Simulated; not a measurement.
**CsSnI3: levels of theory**

Computed with an electronic-structure code (DFT PBEsol, scalar-relativistic, plane waves, PAW, and further levels as typed in the inputs, unless a step's input says otherwise).

### 1 Starting point

Symmetry: Pm-3m, No. 221, cubic system. The conventional cell has a = 6.210 Å, b = 6.210 Å, c = 6.210 Å, α = 90.00°, β = 90.00°, γ = 90.00°. Cs (site symmetry m-3m) is surrounded by 12 I at 4.39 Å. Around Sn (site symmetry m-3m) lie 6 I at 3.10 Å. Around I (site symmetry 4/mmm) lie 2 Sn at 3.10 Å and 4 Cs at 4.39 Å.

Structure file:

```cif
data_structure
_symmetry_space_group_name_H-M 'P 1'
_symmetry_Int_Tables_number 1
_cell_length_a 6.2100
_cell_length_b 6.2100
_cell_length_c 6.2100
_cell_angle_alpha 90.000
_cell_angle_beta 90.000
_cell_angle_gamma 90.000
_cell_volume 239.48
loop_
_atom_site_label
_atom_site_type_symbol
_atom_site_fract_x
_atom_site_fract_y
_atom_site_fract_z
_atom_site_occupancy
Cs1 Cs 0.50000 0.50000 0.50000 1
Sn1 Sn 0.00000 0.00000 0.00000 1
I1 I 0.50000 0.00000 0.00000 1
I2 I 0.00000 0.50000 0.00000 1
I3 I 0.00000 0.00000 0.50000 1
```

### 2 Relaxing cell and atoms: CsSnI3, no spin

File input.yaml:

```yaml
crystal:
  lattice:
    - [6.21, 0.0, 0.0]
    - [0.0, 6.21, 0.0]
    - [0.0, 0.0, 6.21]
  atoms:
    - { symbol: Cs, position: [0.5, 0.5, 0.5] }
    - { symbol: Sn, position: [0.0, 0.0, 0.0] }
    - { symbol: I, position: [0.5, 0.0, 0.0] }
    - { symbol: I, position: [0.0, 0.5, 0.0] }
    - { symbol: I, position: [0.0, 0.0, 0.5] }
scf:
  occupations: { method: fixed }
output:
  forces: true
  stress: true
  eigenvalues: true
  write_density: true
  write_potential: true
  elf: true
  volumetric_format: npy
hamiltonian:
  xc: pbesol
relax:
  f_tol: 0.005
  max_steps: 60
  cell: { stress_tol: 0.03 }
kpoints:
  mp_grid: { grid: [6, 6, 6] }
```

Started as:

```console
> dft run input.yaml --threads 4 --pin off --max-ram 12288MiB --backend cpu --events-out ev --progress --plain --runs-dir out
```

What time and memory should one allow on 4 threads of Intel Xeon 6975P-C (Granite Rapids), shared host?

About 12 s, with a peak of 0.77 GiB.
